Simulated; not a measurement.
# CeTe2: a relaxation

Wanted: a converged relaxation for CeTe2, and a check of what comes out. The structure is shown as the input types it.

Computed with an electronic-structure code (DFT PBE+U, scalar-relativistic, plane waves, PAW; settings changed (as first typed), unless a step's input says otherwise).

## 1. The starting structure

Symmetry: P4/nmm, No. 129, tetragonal system. The conventional cell has a = 4.550 Å, b = 4.550 Å, c = 9.077 Å, α = 90.00°, β = 90.00°, γ = 90.00°. Ce (site symmetry 4mm) is surrounded by 9 Te at 3.32 to 3.35 Å. Te (site symmetry 4mm) has 5 Ce at 3.32 to 3.35 Å as nearest neighbours. Te (site symmetry -4m2) has 4 Te at 3.22 Å and 4 Ce at 3.32 Å as nearest neighbours.

As a file:

```cif
data_structure
_symmetry_space_group_name_H-M 'P4/nmm:1'
_symmetry_Int_Tables_number 129
_cell_length_a 4.5501
_cell_length_b 4.5501
_cell_length_c 9.0774
_cell_angle_alpha 90.000
_cell_angle_beta 90.000
_cell_angle_gamma 90.000
_cell_volume 187.94
loop_
_atom_site_label
_atom_site_type_symbol
_atom_site_symmetry_multiplicity
_atom_site_Wyckoff_symbol
_atom_site_fract_x
_atom_site_fract_y
_atom_site_fract_z
_atom_site_occupancy
Ce1 Ce 2 c 0.50000 0.00000 0.26649 1
Te1 Te 2 c 0.50000 0.00000 0.63185 1
Te2 Te 2 a 0.00000 0.00000 0.00000 1
```

## 2. The run

Contents of input.yaml:

```yaml
crystal:
  lattice:
    - [4.5501344531, 0.0, 0.0]
    - [0.0, 4.5501344531, 0.0]
    - [0.0, 0.0, 9.0773864895]
  atoms:
    - { symbol: Ce, position: [0.5, 0.0, 0.2664943644] }
    - { symbol: Ce, position: [0.0, 0.5, 0.7335056356] }
    - { symbol: Te, position: [0.5, 0.0, 0.6318546601] }
    - { symbol: Te, position: [0.0, 0.5, 0.3681453399] }
    - { symbol: Te, position: [0.0, 0.0, 0.0] }
    - { symbol: Te, position: [0.5, 0.5, 0.0] }
basis:
  ecutwfc: 420
kpoints:
  mp_grid: { grid: [8, 8, 4] }
hamiltonian:
  xc: pbe
  hubbard: { sites: [{ species: Ce, l: f, u_eff: 4.5 }] }
scf:
  max_iter: 80
output:
  forces: true
  eigenvalues: true
  stress: true
relax:
  adjacent_minimum: "off"
  f_tol: 0.005
  max_steps: 80
  cell: { stress_tol: 0.05 }
```

The run is started by

```sh
dft run input.yaml --threads 8 --pin off --max-ram 14336MiB --backend cpu --events-out ev --progress --plain --runs-dir out
```

Log:

```text
Error: YAML parse error: `scf.occupations.method` is required: fixed only where the cell keeps a band gap throughout the run, explicit beside scf.occupations.values (under evaluate: without them), else a smearing such as fermi_dirac (scf.occupations.width is optional; its entry in the input reference gives the default)
```

Run time: 0.03 s. Hardware: 8 threads of Arm Neoverse N1, shared host; peak memory 0.023 GiB.

## 3. Reading the log

The program refused the input before any cycle. The line that matters: «`scf.occupations.method` is required: fixed only where the cell keeps a band gap throughout the run, explicit beside scf.occupations.values (under evaluate: without them) ...»

In the input, scf.occupations.method is missing; scf.occupations.width is missing. A required setting is missing, and the program won't guess it.

The cure: set scf.occupations.method to gaussian and scf.occupations.width to 0.05.

## 4. Second try

Other changes include scf.max_iter.

input.yaml, as its differences from that of step 2:

```diff
@@ -20,7 +20,7 @@
 scf:
-  max_iter: 80
+  occupations: { method: gaussian, width: 0.05 }
 output:
   forces: true
+  stress: true
   eigenvalues: true
-  stress: true
 relax:
```

The run is started by

```sh
dft run input.yaml --threads 8 --pin off --max-ram 14336MiB --backend cpu --events-out ev --progress --plain --runs-dir out
```

The main lines of its log:

```text
[...]
Basis set: ecut = 420 eV, 3679 PW (Γ), exchange–correlation on 64×64×128 points (8 copies of the dense FFT grid, shifted against one another)
[...]
k-points: 45 of 256
[...]
SCF iter   1: F=—  HF=-41079.976644 eV  |F-HF|=—  |Δ(HF+E_count)|=         —  Δρ=1.37e-1  dr2=1.94e1  ethr=3.10e-3  ⟨swp⟩=9.3  Hψ=10721  notcnv=0
preconditioner: auto → Kerker (q_TF=auto, 2.404 Å⁻¹)  [metal: Δε(μ)=0.018 eV  Ē_g=6.777 eV  σ=0.050 eV  W_gap=0.20  n_scr=46 (ndim 8)  ℏωp=15.3 eV  f_vac=0.001  D(μ)=3.85/eV (n_scr^D=16)]
SCF iter   2: F=—  HF=-41074.210300 eV  |F-HF|=—  |Δ(HF+E_count)|=    5.77e0  Δρ=4.87e-2  dr2=8.23e0  ethr=3.10e-3  ⟨swp⟩=14.9  Hψ=13406  notcnv=1  defer=190
[...]
relax step   1: F+E_penalty+E_count = -41074.68028781 eV  Δ(F+E_penalty+E_count) = +0.000e0 eV  max|allowed force component| = 3.511e-2 eV/Å  Δτ_max = 0.0000 Å  P = +0.147 GPa  Ω = 187.936 Å³  (24 SCF iters, dr2 threshold 1.00e-7 eV, accepted)
[...]
Basis set: ecut = 420 eV, 3687 PW (Γ), exchange–correlation on 64×64×128 points (8 copies of the dense FFT grid, shifted against one another)
[...]
relax step   2: F+E_penalty+E_count = -41074.68072706 eV  Δ(F+E_penalty+E_count) = -4.392e-4 eV  max|allowed force component| = 2.110e-2 eV/Å  Δτ_max = 0.0113 Å  P = -0.082 GPa  Ω = 188.726 Å³  energy of the carried Pulay correction = -9.611e-5 eV  (8 SCF iter
[...]
relax step   3: F+E_penalty+E_count = -41074.68096175 eV  Δ(F+E_penalty+E_count) = -2.347e-4 eV  max|allowed force component| = 6.243e-4 eV/Å  Δτ_max = 0.0037 Å  P = -0.002 GPa  Ω = 188.446 Å³  energy of the carried Pulay correction = -6.217e-5 eV  (7 SCF iter
[...]
SCF iter   6: F=—  HF=-41074.681032 eV  |F-HF|=—  |Δ(HF+E_count)|=   5.37e-9  Δρ=1.68e-7  dr2=1.86e-10  ethr=1.51e-12  ⟨swp⟩=2.0  Hψ=4778  notcnv=0
SCF iter   7: F=-41074.681032 eV  HF=-41074.681032 eV  |F-HF|=5.09e-11  |Δ(HF+E_count)|=  5.09e-11  Δρ=1.09e-7  dr2=4.75e-11  ethr=1.00e-12  ⟨swp⟩=5.5  Hψ=9665  notcnv=0
[...]
relax step   4: F+E_penalty+E_count = -41074.68103222 eV  Δ(F+E_penalty+E_count) = -7.046e-5 eV  max|allowed force component| = 5.833e-4 eV/Å  Δτ_max = 0.0000 Å  P = -0.002 GPa  Ω = 188.446 Å³  stress off target by 3.96e-3 GPa  SCF on the basis re-selected at 
[...]
SCF converged after 7 iterations
Free energy (F): -41074.681032 eV
[...]
E sigma→0 (E₀):  -41074.673095 eV
[...]
Fermi energy:    11.274498 eV
[...]
  P = ⅓ Tr σ = -0.0024 GPa (-0.024 kbar)
[...]
--- Relaxed structure (3 steps of the walk, 3 accepted, 1 SCFs on fresh bases) ---
[...]
```

It took 60 s on 8 threads of Arm Neoverse N1, shared host; peak memory 1.3 GiB.

## 5. Summary of results

```
                           quantity                      value
                          first try                    refused
                              cause   required setting missing
                         second try                  converged
energy (zero set by the potentials)             -41074.6810 eV
                           pressure                   0.00 GPa
                    gap on the mesh  none (metal on this mesh)
                      largest force                 0.001 eV/Å
```

In words: With the input mended the run converges. The reference leaves spin out although Ce can carry a moment, so its state need not be the lowest.
